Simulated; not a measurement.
# AlCl3FH: a reaction over two bond lengths

Aim: map the energy of AlCl₃FH over two coordinates, and find its wells, ridges and stiffness.

The runs use an electronic-structure code; RKS PBE0-D4/def2-SVP.

## 1. Reference run: AlCl₃FH, relaxed

Contents of input.yaml:

```yaml
crystal:
  periodic: [false, false, false]
  atoms:
    - { symbol: Al, position_ang: [-0.486492, -0.369067, -0.348389] }
    - { symbol: Cl, position_ang: [1.306577, 1.496807, -0.635998] }
    - { symbol: Cl, position_ang: [0.118455, -2.193446, -1.154009] }
    - { symbol: Cl, position_ang: [-2.429404, 0.3844, -0.324068] }
    - { symbol: H, position_ang: [1.062089, 0.750698, 0.929204] }
    - { symbol: F, position_ang: [0.428775, -0.069393, 1.53316] }
basis:
  gaussian: { orbitals: def2-SVP }
hamiltonian:
  xc: pbe0
  dispersion: d4
output:
  forces: true
relax:
  f_tol: 0.02
  max_steps: 120
  constraints:
    - { distance: [0, 5] }
    - { distance: [1, 4] }
    - { distance: [0, 1] }
    - { distance: [4, 5] }
  escape_saddle: false
```

Started as:

```bash
dft run input.yaml --threads 1 --pin off --max-ram 2560MiB --backend cpu --events-out ev --progress --plain --runs-dir out
```

What it wrote (excerpt; [...] marks lines left out):

```text
Warning: RAYON_NUM_THREADS=1 ignored (pool sized by the plan → 1); use --threads N
[...]
Functional definition: PBE0
[...]
880 factors; integrals over basis functions are off by at most 3.5e-4 eV
[...]
mean field -46869.50622754 eV, -1722.4225845699 hartree, gradient 8.2e-5 eV, S^2 0.000000; 0 other end points of the search recorded, 0 dependent functions left out
[...]
reference -46869.50625356 eV, -1722.4225855260 hartree; 37, 37 occupied and 54, 54 virtual orbitals, 880 factors
relax step   1: F+E_penalty+E_count = -46869.66201186 eV  Δ(F+E_penalty+E_count) = +0.000e0 eV  max|allowed force component| = 2.799e-1 eV/Å  Δτ_max = 0.0000 Å  (24 SCF iters, accepted)
[...]
relax step   2: F+E_penalty+E_count = -46869.66767011 eV  Δ(F+E_penalty+E_count) = -5.658e-3 eV  max|allowed force component| = 2.543e-2 eV/Å  Δτ_max = 0.0188 Å  (29 SCF iters, accepted)
[...]
relax step   3: F+E_penalty+E_count = -46869.66792372 eV  Δ(F+E_penalty+E_count) = -2.536e-4 eV  max|allowed force component| = 3.062e-3 eV/Å  Δτ_max = 0.0087 Å  (23 SCF iters, accepted)
  distance Al 0 - F 5 held at 2.113704 Å   reaction = +1.8427e0 eV/Å
  distance Cl 1 - H 4 held at 1.751088 Å   reaction = +9.5676e-1 eV/Å
  distance Al 0 - Cl 1 held at 2.603709 Å   reaction = +1.7164e0 eV/Å
  distance H 4 - F 5 held at 1.199333 Å   reaction = +2.2383e0 eV/Å
880 factors; integrals over basis functions are off by at most 3.5e-4 eV
[...]
mean field -46869.51132306 eV, -1722.4227718265 hartree, gradient 9.8e-6 eV, S^2 0.000000; 1 other end points of the search recorded, 0 dependent functions left out
[...]
reference -46869.51134907 eV, -1722.4227727826 hartree; 37, 37 occupied and 54, 54 virtual orbitals, 880 factors
Total energy: -46869.66794973 eV, -1722.4285277507 hartree
Atom 0 at    -0.493579    -0.374352    -0.353006 Å, force     1.984124     1.494506     1.451111 eV/Å
Atom 1 at     1.301041     1.490814    -0.635488 Å, force    -1.311048    -1.632660     1.045189 eV/Å
Atom 2 at     0.116265    -2.182800    -1.149329 Å, force     0.002996    -0.002638    -0.001134 eV/Å
Atom 3 at    -2.418390     0.381147    -0.323895 Å, force    -0.002744     0.003062     0.000676 eV/Å
Atom 4 at     1.068242     0.754701     0.936216 Å, force    -1.069173    -1.135048     0.242264 eV/Å
Atom 5 at     0.426421    -0.069511     1.525402 Å, force     0.395845     1.272778    -2.738106 eV/Å
Dipole moment:    -0.050282    -0.067077     0.053843 e Å
```

Run time: 18 s. Hardware: 1 thread of Arm Neoverse V1, shared host; peak memory 0.19 GiB.

Relaxation path:

| step | energy from step 1 (eV) | largest force component (eV/Å) |
| --- | --- | --- |
| 1 | 0.0000 | 0.2799 |
| 2 | -0.0057 | 0.0254 |
| 3 | -0.0059 | 0.0031 |

Distances of close pairs at the start and the end, largest changes first:

| bond | before (Å) | after (Å) | change (Å) |
| --- | --- | --- | --- |
| Al1–Cl3 | 2.084 | 2.068 | -0.016 |
| Al1–Cl4 | 2.084 | 2.068 | -0.016 |
| Al1–Cl2 | 2.604 | 2.604 | +0.000 |
| Al1–F6 | 2.114 | 2.114 | +0.000 |

## 2. Plan of the scan

First coordinate, distance Cl2–H5 (bond that forms): 9 values from 1.197 to 2.697 Å. Second coordinate, distance Al1–Cl2 (bond that breaks): 9 values from 2.007 to 3.807 Å.

Relaxed at each point: all other coordinates. Energies count from a guessed transition structure relaxed with its forming and breaking bonds held. Points are written as (first, second).

Below, 3 of the grid's runs; all are launched alike.

## 3. Point (1.828 Å, 2.535 Å)

Contents of input.yaml:

```yaml
crystal:
  periodic: [false, false, false]
  atoms:
    - { symbol: Al, position_ang: [-0.467409, -0.344073, -0.366695] }
    - { symbol: Cl, position_ang: [1.271453, 1.474483, -0.675626] }
    - { symbol: Cl, position_ang: [0.112178, -2.17066, -1.143988] }
    - { symbol: Cl, position_ang: [-2.405471, 0.376084, -0.324093] }
    - { symbol: H, position_ang: [1.061443, 0.733214, 0.982084] }
    - { symbol: F, position_ang: [0.427805, -0.069049, 1.528218] }
basis:
  gaussian: { orbitals: def2-SVP }
hamiltonian:
  xc: pbe0
  dispersion: d4
output:
  forces: true
relax:
  f_tol: 0.02
  max_steps: 50
  escape_saddle: false
  constraints: [{ distance: [1, 4] }, { distance: [0, 1] }]
scf:
  lower_state_search: "off"
```

Started as:

```bash
dft run input.yaml --threads 1 --pin off --max-ram 2560MiB --backend cpu --events-out ev --progress --plain --runs-dir out
```

What it wrote (excerpt; [...] marks lines left out):

```text
Warning: RAYON_NUM_THREADS=1 ignored (pool sized by the plan → 1); use --threads N
[...]
[... 1 set-up line as earlier in the session ...]
[...]
880 factors; integrals over basis functions are off by at most 4.0e-4 eV
[...]
mean field -46869.65883371 eV, -1722.4281927431 hartree, gradient 3.2e-6 eV, S^2 0.000000; 0 other end points of the search recorded, 0 dependent functions left out
[...]
reference -46869.65885967 eV, -1722.4281936970 hartree; 37, 37 occupied and 54, 54 virtual orbitals, 880 factors
relax step   1: F+E_penalty+E_count = -46869.81677975 eV  Δ(F+E_penalty+E_count) = +0.000e0 eV  max|allowed force component| = 2.613e0 eV/Å  Δτ_max = 0.0000 Å  (13 SCF iters, accepted)
[...]
relax step   4: F+E_penalty+E_count = -46870.21608636 eV  Δ(F+E_penalty+E_count) = -1.590e-2 eV  max|allowed force component| = 2.674e-2 eV/Å  Δτ_max = 0.0266 Å  (19 SCF iters, accepted)
[...]
relax step   5: F+E_penalty+E_count = -46870.21612266 eV  Δ(F+E_penalty+E_count) = -3.629e-5 eV  max|allowed force component| = 5.543e-3 eV/Å  Δτ_max = 0.0012 Å  (12 SCF iters, accepted)
  distance Cl 1 - H 4 held at 1.828001 Å   reaction = +3.0764e-1 eV/Å
  distance Al 0 - Cl 1 held at 2.535000 Å   reaction = +1.7588e0 eV/Å
Total energy: -46870.21614875 eV, -1722.4486736929 hartree
Atom 0 at    -0.431882    -0.324872    -0.317056 Å, force     1.201397     1.262726    -0.230442 eV/Å
Atom 1 at     1.302234     1.494986    -0.644445 Å, force    -1.254764    -1.402034     0.498810 eV/Å
Atom 2 at     0.135889    -2.164679    -1.087690 Å, force    -0.000157     0.000560     0.000689 eV/Å
Atom 3 at    -2.381229     0.381357    -0.268055 Å, force     0.000547    -0.000413     0.000242 eV/Å
Atom 4 at     0.993462     0.673006     0.958862 Å, force     0.047432     0.135561    -0.269819 eV/Å
Atom 5 at     0.381524    -0.059799     1.358283 Å, force     0.005543     0.003601     0.000520 eV/Å
Dipole moment:     0.013248    -0.084523     0.302480 e Å
Checks for a lower state left out: stability, starts, cluster_reference, orbital_swaps, neighbouring_geometries, increment
```

Wall time 16 s (1 thread of Arm Neoverse V1, shared host); peak memory 0.17 GiB.

The steps of the relaxation:

| step | energy from step 1 (eV) | largest force component (eV/Å) |
| --- | --- | --- |
| 1 | 0.0000 | 2.6131 |
| 2 | -0.2874 | 1.5734 |
| 3 | -0.3834 | 0.6079 |
| 4 | -0.3993 | 0.0267 |
| 5 | -0.3993 | 0.0055 |

Distances of close pairs at the start and the end, largest changes first:

| bond | before (Å) | after (Å) | change (Å) |
| --- | --- | --- | --- |
| Al1–F6 | 2.114 | 1.881 | -0.233 |
| H5–F6 | 1.159 | 1.035 | -0.124 |
| Al1–Cl3 | 2.068 | 2.074 | +0.006 |
| Al1–Cl4 | 2.068 | 2.074 | +0.006 |
| Al1–Cl2 | 2.535 | 2.535 | +0.000 |

That is −53 kJ/mol from the zero.

## 4. Grid point (2.244 Å, 2.141 Å)

Contents of input.yaml:

```yaml
crystal:
  periodic: [false, false, false]
  atoms:
    - { symbol: Al, position_ang: [-0.318371, -0.177679, -0.425713] }
    - { symbol: Cl, position_ang: [1.095854, 1.365466, -0.875771] }
    - { symbol: Cl, position_ang: [0.16099, -2.102384, -1.072587] }
    - { symbol: Cl, position_ang: [-2.315903, 0.402918, -0.266066] }
    - { symbol: H, position_ang: [0.989405, 0.583458, 1.224865] }
    - { symbol: F, position_ang: [0.388024, -0.071781, 1.415172] }
basis:
  gaussian: { orbitals: def2-SVP }
hamiltonian:
  xc: pbe0
  dispersion: d4
output:
  forces: true
relax:
  f_tol: 0.02
  max_steps: 50
  escape_saddle: false
  constraints: [{ distance: [1, 4] }, { distance: [0, 1] }]
scf:
  lower_state_search: "off"
```

Started as:

```bash
dft run input.yaml --threads 1 --pin off --max-ram 2560MiB --backend cpu --events-out ev --progress --plain --runs-dir out
```

What it wrote (excerpt; [...] marks lines left out):

```text
Warning: RAYON_NUM_THREADS=1 ignored (pool sized by the plan → 1); use --threads N
[...]
[... 1 set-up line as earlier in the session ...]
[...]
874 factors; integrals over basis functions are off by at most 4.1e-4 eV
[...]
mean field -46870.44585495 eV, -1722.4571152400 hartree, gradient 3.9e-6 eV, S^2 0.000000; 0 other end points of the search recorded, 0 dependent functions left out
[...]
reference -46870.44588052 eV, -1722.4571161798 hartree; 37, 37 occupied and 54, 54 virtual orbitals, 874 factors
relax step   1: F+E_penalty+E_count = -46870.61283786 eV  Δ(F+E_penalty+E_count) = +0.000e0 eV  max|allowed force component| = 1.746e0 eV/Å  Δτ_max = 0.0000 Å  (13 SCF iters, accepted)
[...]
relax step   3: F+E_penalty+E_count = -46870.66947294 eV  Δ(F+E_penalty+E_count) = -3.397e-3 eV  max|allowed force component| = 5.668e-2 eV/Å  Δτ_max = 0.0060 Å  (18 SCF iters, accepted)
[...]
relax step   4: F+E_penalty+E_count = -46870.66962404 eV  Δ(F+E_penalty+E_count) = -1.511e-4 eV  max|allowed force component| = 1.501e-2 eV/Å  Δτ_max = 0.0040 Å  (12 SCF iters, accepted)
  distance Cl 1 - H 4 held at 2.244001 Å   reaction = +3.6168e-2 eV/Å
  distance Al 0 - Cl 1 held at 2.141000 Å   reaction = -3.6493e-2 eV/Å
Total energy: -46870.66964961 eV, -1722.4653395423 hartree
Atom 0 at    -0.324596    -0.175507    -0.451630 Å, force    -0.032179    -0.029148    -0.007856 eV/Å
Atom 1 at     1.099206     1.367334    -0.871522 Å, force     0.021008     0.010690     0.030938 eV/Å
Atom 2 at     0.163994    -2.110280    -1.065963 Å, force     0.001002    -0.000269    -0.000886 eV/Å
Atom 3 at    -2.321166     0.403429    -0.256686 Å, force    -0.000526     0.001193    -0.000433 eV/Å
Atom 4 at     1.010225     0.600830     1.235631 Å, force    -0.000148     0.009560    -0.029653 eV/Å
Atom 5 at     0.372336    -0.085808     1.410069 Å, force     0.010844     0.007974     0.007890 eV/Å
Dipole moment:     0.335289     0.187907     0.445755 e Å
Checks for a lower state left out: stability, starts, cluster_reference, orbital_swaps, neighbouring_geometries, increment
```

Wall time 13 s (1 thread of Arm Neoverse V1, shared host); peak memory 0.17 GiB.

That is −97 kJ/mol from the zero.

## 5. The run at (2.031 Å, 2.535 Å)

Contents of input.yaml:

```yaml
crystal:
  periodic: [false, false, false]
  atoms:
    - { symbol: Al, position_ang: [-0.414783, -0.304921, -0.326517] }
    - { symbol: Cl, position_ang: [1.296686, 1.519445, -0.737355] }
    - { symbol: Cl, position_ang: [0.133253, -2.156096, -1.084105] }
    - { symbol: Cl, position_ang: [-2.372138, 0.378077, -0.268288] }
    - { symbol: H, position_ang: [0.974777, 0.623072, 1.056482] }
    - { symbol: F, position_ang: [0.382204, -0.059578, 1.359683] }
basis:
  gaussian: { orbitals: def2-SVP }
hamiltonian:
  xc: pbe0
  dispersion: d4
output:
  forces: true
relax:
  f_tol: 0.02
  max_steps: 50
  escape_saddle: false
  constraints: [{ distance: [1, 4] }, { distance: [0, 1] }]
scf:
  lower_state_search: "off"
```

Started as:

```bash
dft run input.yaml --threads 1 --pin off --max-ram 2560MiB --backend cpu --events-out ev --progress --plain --runs-dir out
```

What it wrote:

```text
Warning: RAYON_NUM_THREADS=1 ignored (pool sized by the plan → 1); use --threads N
The last accepted step is kept in <dir> (removed where the run ends without a failure and the disk answers)
Engine: dft, aarch64-unknown-linux-gnu
[... 1 set-up line as earlier in the session ...]
  parameter a = 0.25
  parameter kappa = 0.804
  parameter beta = 0.06672455060314922
  exchange = (1 - a)*pbe_x(kappa = kappa, mu = beta*pi^2/3) + a*exact_x
  correlation = pbe_c(beta = beta)
these checks for a lower state are left out or cut short: stability, starts, cluster_reference, orbital_swaps, neighbouring_geometries, increment
876 factors; integrals over basis functions are off by at most 3.9e-4 eV
mean field evaluation 1: about -46868.4500 eV, gradient 2.6e1 eV
mean field evaluation 2: about -46868.1199 eV, gradient 3.0e1 eV
mean field evaluation 4: about -46869.9441 eV, gradient 4.4e-1 eV
mean field evaluation 8: about -46869.9451 eV, gradient 2.7e-2 eV
mean field -46869.94515115 eV, -1722.4387147148 hartree, gradient 7.9e-6 eV, S^2 0.000000; 0 other end points of the search recorded, 0 dependent functions left out
the calculation of the forces begins
reference -46869.94517731 eV, -1722.4387156764 hartree; 37, 37 occupied and 54, 54 virtual orbitals, 876 factors
relax step   1: F+E_penalty+E_count = -46870.10514057 eV  Δ(F+E_penalty+E_count) = +0.000e0 eV  max|allowed force component| = 1.053e0 eV/Å  Δτ_max = 0.0000 Å  (13 SCF iters, accepted)
  distance Cl 1 - H 4 held at 2.031000 Å   reaction = +8.8942e-1 eV/Å
  distance Al 0 - Cl 1 held at 2.535000 Å   reaction = +1.9057e0 eV/Å
these checks for a lower state are left out or cut short: stability, starts, cluster_reference, orbital_swaps, neighbouring_geometries, increment
876 factors; integrals over basis functions are off by at most 4.0e-4 eV
mean field evaluation 16: about -46869.9660 eV, gradient 2.5e0 eV
mean field -46869.97925340 eV, -1722.4399679495 hartree, gradient 2.6e-6 eV, S^2 0.000000; 0 other end points of the search recorded, 0 dependent functions left out
the calculation of the forces begins
reference -46869.97927957 eV, -1722.4399689110 hartree; 37, 37 occupied and 54, 54 virtual orbitals, 876 factors
relax step   2: F+E_penalty+E_count = -46870.13886674 eV  Δ(F+E_penalty+E_count) = -3.373e-2 eV  max|allowed force component| = 3.775e-1 eV/Å  Δτ_max = 0.0295 Å  (18 SCF iters, accepted)
  distance Cl 1 - H 4 held at 2.031000 Å   reaction = +5.5337e-1 eV/Å
  distance Al 0 - Cl 1 held at 2.535000 Å   reaction = +2.0071e0 eV/Å
these checks for a lower state are left out or cut short: stability, starts, cluster_reference, orbital_swaps, neighbouring_geometries, increment
876 factors; integrals over basis functions are off by at most 4.0e-4 eV
mean field -46869.98520667 eV, -1722.4401867281 hartree, gradient 2.6e-6 eV, S^2 0.000000; 0 other end points of the search recorded, 0 dependent functions left out
the calculation of the forces begins
reference -46869.98523283 eV, -1722.4401876896 hartree; 37, 37 occupied and 54, 54 virtual orbitals, 876 factors
relax step   3: F+E_penalty+E_count = -46870.14469132 eV  Δ(F+E_penalty+E_count) = -5.825e-3 eV  max|allowed force component| = 1.109e-1 eV/Å  Δτ_max = 0.0112 Å  (19 SCF iters, accepted)
  distance Cl 1 - H 4 held at 2.031000 Å   reaction = +4.1127e-1 eV/Å
  distance Al 0 - Cl 1 held at 2.535000 Å   reaction = +2.0735e0 eV/Å
these checks for a lower state are left out or cut short: stability, starts, cluster_reference, orbital_swaps, neighbouring_geometries, increment
876 factors; integrals over basis functions are off by at most 4.0e-4 eV
mean field evaluation 32: about -46869.9857 eV, gradient 3.6e-2 eV
mean field -46869.98568371 eV, -1722.4402042588 hartree, gradient 2.6e-6 eV, S^2 0.000000; 0 other end points of the search recorded, 0 dependent functions left out
the calculation of the forces begins
reference -46869.98570986 eV, -1722.4402052200 hartree; 37, 37 occupied and 54, 54 virtual orbitals, 876 factors
relax step   4: F+E_penalty+E_count = -46870.14512867 eV  Δ(F+E_penalty+E_count) = -4.373e-4 eV  max|allowed force component| = 2.341e-2 eV/Å  Δτ_max = 0.0080 Å  (19 SCF iters, accepted)
  distance Cl 1 - H 4 held at 2.031000 Å   reaction = +3.9140e-1 eV/Å
  distance Al 0 - Cl 1 held at 2.535000 Å   reaction = +2.0924e0 eV/Å
these checks for a lower state are left out or cut short: stability, starts, cluster_reference, orbital_swaps, neighbouring_geometries, increment
876 factors; integrals over basis functions are off by at most 4.0e-4 eV
mean field -46869.98579172 eV, -1722.4402082283 hartree, gradient 1.6e-6 eV, S^2 0.000000; 0 other end points of the search recorded, 0 dependent functions left out
the calculation of the forces begins
reference -46869.98581788 eV, -1722.4402091896 hartree; 37, 37 occupied and 54, 54 virtual orbitals, 876 factors
relax step   5: F+E_penalty+E_count = -46870.14523177 eV  Δ(F+E_penalty+E_count) = -1.031e-4 eV  max|allowed force component| = 8.886e-3 eV/Å  Δτ_max = 0.0071 Å  (13 SCF iters, accepted)
  distance Cl 1 - H 4 held at 2.031000 Å   reaction = +3.9132e-1 eV/Å
  distance Al 0 - Cl 1 held at 2.535000 Å   reaction = +2.1002e0 eV/Å
Total energy: -46870.14525793 eV, -1722.4460685034 hartree
Atom 0 at    -0.423224    -0.301954    -0.361754 Å, force     1.424321     1.512188    -0.318363 eV/Å
Atom 1 at     1.298668     1.520619    -0.735308 Å, force    -1.482003    -1.678828     0.663267 eV/Å
Atom 2 at     0.133879    -2.166692    -1.079882 Å, force     0.004036    -0.006834     0.002682 eV/Å
Atom 3 at    -2.380917     0.376921    -0.261045 Å, force    -0.004344     0.002374     0.005694 eV/Å
Atom 4 at     0.996721     0.640739     1.070129 Å, force     0.052343     0.163676    -0.346523 eV/Å
Atom 5 at     0.374873    -0.069635     1.367760 Å, force     0.005647     0.007424    -0.006757 eV/Å
Dipole moment:     0.017226    -0.109491     0.392632 e Å
Checks for a lower state left out: stability, starts, cluster_reference, orbital_swaps, neighbouring_geometries, increment
```

Run time: 17 s. Hardware: 1 thread of Arm Neoverse V1, shared host; peak memory 0.17 GiB.

The steps of the relaxation:

| step | energy from step 1 (eV) | largest force component (eV/Å) |
| --- | --- | --- |
| 1 | 0.0000 | 1.0528 |
| 2 | -0.0337 | 0.3775 |
| 3 | -0.0396 | 0.1109 |
| 4 | -0.0400 | 0.0234 |
| 5 | -0.0401 | 0.0089 |

Close pairs (by a distance rule), those that changed most:

| bond | before (Å) | after (Å) | change (Å) |
| --- | --- | --- | --- |
| Al1–F6 | 1.881 | 1.919 | +0.038 |
| H5–F6 | 0.953 | 0.990 | +0.036 |
| Al1–Cl4 | 2.074 | 2.075 | +0.001 |
| Al1–Cl3 | 2.074 | 2.074 | +0.001 |
| Al1–Cl2 | 2.535 | 2.535 | +0.000 |

That is −46 kJ/mol from the zero.

## 6. All points together

81 points were computed. Energies in kJ/mol, from a guessed transition structure relaxed with its forming and breaking bonds held:

```
distance Al1–Cl2 (bond that breaks) (Å) ↓, distance Cl2–H5 (bond that forms) (Å) →  1.197  1.308  1.462  1.637  1.828  2.031  2.244  2.466  2.697
                                                                             3.807    −35    −51    −21     38     99    147    186    218    245
                                                                             3.530    −40    −57    −27     29     82    122    155    182    205
                                                                             3.263    −47    −63    −35     15     58     89    115    138    157
                                                                             3.007    −54    −72    −45     −4     26     48     68     86    102
                                                                             2.764    −62    −80    −58    −30    −13      1     16     29     42
                                                                             2.535    −67    −85    −70    −59    −53    −46    −37    −28    −19
                                                                             2.325    −58    −78    −75    −79    −83    −83    −80    −74    −69
                                                                             2.141    −26    −49    −60    −77    −90    −96    −97    −95    −92
                                                                             2.007     27      1    −23    −49    −67    −77    −81    −82    −81
```

On the same grid, dipole moment (D):

```csv
"distance Al1–Cl2 (bond that breaks) (Å) ↓, distance Cl2–H5 (bond that forms) (Å) →",1.197,1.308,1.462,1.637,1.828,2.031,2.244,2.466,2.697
3.807,1.2,1.5,2.2,3.6,5.6,6.7,7.2,7.3,7.3
3.530,0.7,0.9,1.6,3.2,4.9,5.7,6.0,6.1,6.2
3.263,0.7,0.7,1.1,2.7,4.0,4.5,4.8,5.0,5.2
3.007,1.4,1.2,0.7,2.1,3.0,3.4,3.7,4.0,4.3
2.764,2.3,2.1,0.9,1.4,2.1,2.5,2.8,3.2,3.7
2.535,3.2,3.0,1.4,1.1,1.5,2.0,2.4,2.9,3.4
2.325,4.0,3.7,1.9,1.4,1.6,2.0,2.5,2.9,3.4
2.141,4.7,4.0,2.5,2.0,2.1,2.4,2.8,3.3,3.7
2.007,5.1,4.2,2.9,2.5,2.6,2.8,3.2,3.6,4.0
```

Energy (kJ/mol) at eleven even steps along the easiest path on the interpolated surface, from (2.244 Å, 2.141 Å): −97, −97, −95, −94, −91, −88, −83, −78, −75, −79, −85.

## 7. Summary of results

| quantity | value |
| --- | --- |
| lowest point | (2.244 Å, 2.141 Å), −97 kJ/mol |
| highest computed point | (2.697 Å, 3.807 Å), 341 kJ/mol above the lowest |
| dipole moment (D) | 0.7 at (1.308 Å, 3.263 Å) to 7.3 at (2.697 Å, 3.807 Å); 2.8 at the lowest point |
| time for the whole task | 24 min on 1 thread, shared host |

**Reading.** The lowest computed point is at (2.244 Å, 2.141 Å), −97 kJ/mol from a guessed transition structure relaxed with its forming and breaking bonds held. A higher local minimum lies near (1.308 Å, 2.535 Å) (11 kJ/mol above the lowest at that grid point). The highest computed point, (2.697 Å, 3.807 Å), lies 341 kJ/mol above the lowest. On the interpolated surface the easiest way out of the lowest well to the well at (1.308 Å, 2.535 Å) passes a barrier of about 22 kJ/mol. Round the minimum the valley is somewhat tilted: raising the first coordinate shifts the best value of the second coordinate downwards (coupling k₁₂/√(k₁₁k₂₂) about 0.4). The reference is spin-restricted, so regions with a bond pulled apart lie too high.
